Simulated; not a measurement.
# CHF2 (difluoromethyl radical): UPBE0/STO-3G

What is the electronic atomisation energy of CHF2 (difluoromethyl radical) at UPBE0/STO-3G? 

Program for the calculation: unnamed code.

57 further runs of the same task are left out: 10 that didn't finish, 47 set aside as unsound or not needed.

## 1. The system as given

CHF2 has 4 atoms, charge 0, and is taken as a doublet. SMILES: `F[CH]F`. The shape is that of a PBE0-D4/def2-TZVP optimisation.

Bond lengths: F1–C2 1.321 Å, C2–F3 1.321 Å, C2–H4 1.090 Å. Angles: F1–C2–F3 111.3°, F1–C2–H4 114.3°, F3–C2–H4 114.3°.

## 2. The energy at UPBE0/STO-3G

molecule.yaml reads:

```yaml
basis:
  gaussian:
    orbitals: STO-3G
crystal:
  periodic: [false, false, false]
  atoms:
    - {symbol: F, position_ang: [-1.208200, 0.264600, -0.141700]}
    - {symbol: C, position_ang: [0.038600, 0.063400, 0.244400]}
    - {symbol: F, position_ang: [0.433100, -1.166800, -0.029600]}
    - {symbol: H, position_ang: [0.736500, 0.838700, -0.073100]}
magnetization:
  spin_polarized: true
  initial_magnetization: 1
hamiltonian:
  xc: {name: PBE0}
accuracy: high
```

Started as:

```sh
$ dft run molecule.yaml --threads 1 --pin off --max-ram 2610MiB --events-out events.jsonl --progress --plain --runs-dir runs
```

The program printed:

```text
Warning: RAYON_NUM_THREADS=1 ignored (pool sized by the plan → 1); use --threads N
Functional definition: PBE0
  name "PBE0"
  parameter a = 0.25
  parameter kappa = 0.804
  parameter beta = 0.06672455060314922
  exchange = (1 - a)*pbe_x(kappa = kappa, mu = beta*pi^2/3) + a*exact_x
  correlation = pbe_c(beta = beta)
272 factors; integrals over basis functions are off by at most 5.2e-8 eV
mean field evaluation 1: about -6387.1876 eV, gradient 8.2e0 eV
mean field evaluation 2: about -6387.4117 eV, gradient 6.7e0 eV
mean field evaluation 4: about -6387.6758 eV, gradient 1.6e-1 eV
mean field evaluation 8: about -6387.6812 eV, gradient 1.2e-3 eV
mean field evaluation 16: about -6387.6812 eV, gradient 2.0e-8 eV
mean field -6387.68122778 eV, -234.7429553950 hartree, gradient 3.0e-8 eV, S^2 0.751004; 0 other end points of the search recorded, 0 dependent functions left out
reference -6387.68122859 eV, -234.7429554249 hartree; 13, 12 occupied and 3, 4 virtual orbitals, 272 factors
Total energy: -6387.68122859 eV, -234.7429554249 hartree
```

It took 1.3 s on 1 thread of Arm Neoverse V1, shared host; peak memory 0.11 GiB.

## 3. The C atom

input.yaml reads:

```yaml
crystal:
  periodic: [false, false, false]
  atoms:
    - {symbol: C, position_ang: [0.000000, 0.000000, 0.000000]}
basis:
  gaussian:
    orbitals: STO-3G
total_charge: 0
magnetization:
  spin_polarized: true
  initial_magnetization: 2
hamiltonian:
  xc: pbe0
accuracy: high
```

Run the same way, it converges to -37.30347 Eh (log not shown).

## 4. The F atom

input.yaml reads:

```yaml
crystal:
  periodic: [false, false, false]
  atoms:
    - {symbol: F, position_ang: [0.000000, 0.000000, 0.000000]}
basis:
  gaussian:
    orbitals: STO-3G
magnetization:
  spin_polarized: true
  initial_magnetization: 1
hamiltonian:
  xc: pbe0
accuracy: high
```

Run the same way, it converges to -98.20282 Eh (log not shown).

## 5. The H atom at the same level

job.yaml reads:

```yaml
crystal:
  periodic: [false, false, false]
  atoms:
    - {symbol: H, position_ang: [0.000000, 0.000000, 0.000000]}
basis:
  gaussian:
    orbitals: STO-3G
magnetization:
  spin_polarized: true
  initial_magnetization: 1
hamiltonian:
  xc: {name: PBE0}
accuracy: high
```

Run the same way, it converges to -0.46651 Eh (log not shown).

## 6. What came out

At UPBE0/STO-3G:

| quantity | value |
| --- | --- |
| molecule: total energy | -234.74296 Eh |
| molecule: ⟨S²⟩ | 0.751 |
| C atom: total energy | -37.30347 Eh |
| C atom: ⟨S²⟩ | 2.000 |
| F atom: total energy | -98.20282 Eh |
| F atom: ⟨S²⟩ | 0.750 |
| H atom: total energy | -0.46651 Eh |
| H atom: ⟨S²⟩ | 0.750 |
| electronic atomisation energy | 15.438 eV |

What this shows: Taking the molecule apart into free atoms costs 15.44 eV (356 kcal/mol), before zero-point energy and without spin-orbit coupling. In a minimal basis such a difference can be off by several eV, whatever the method.
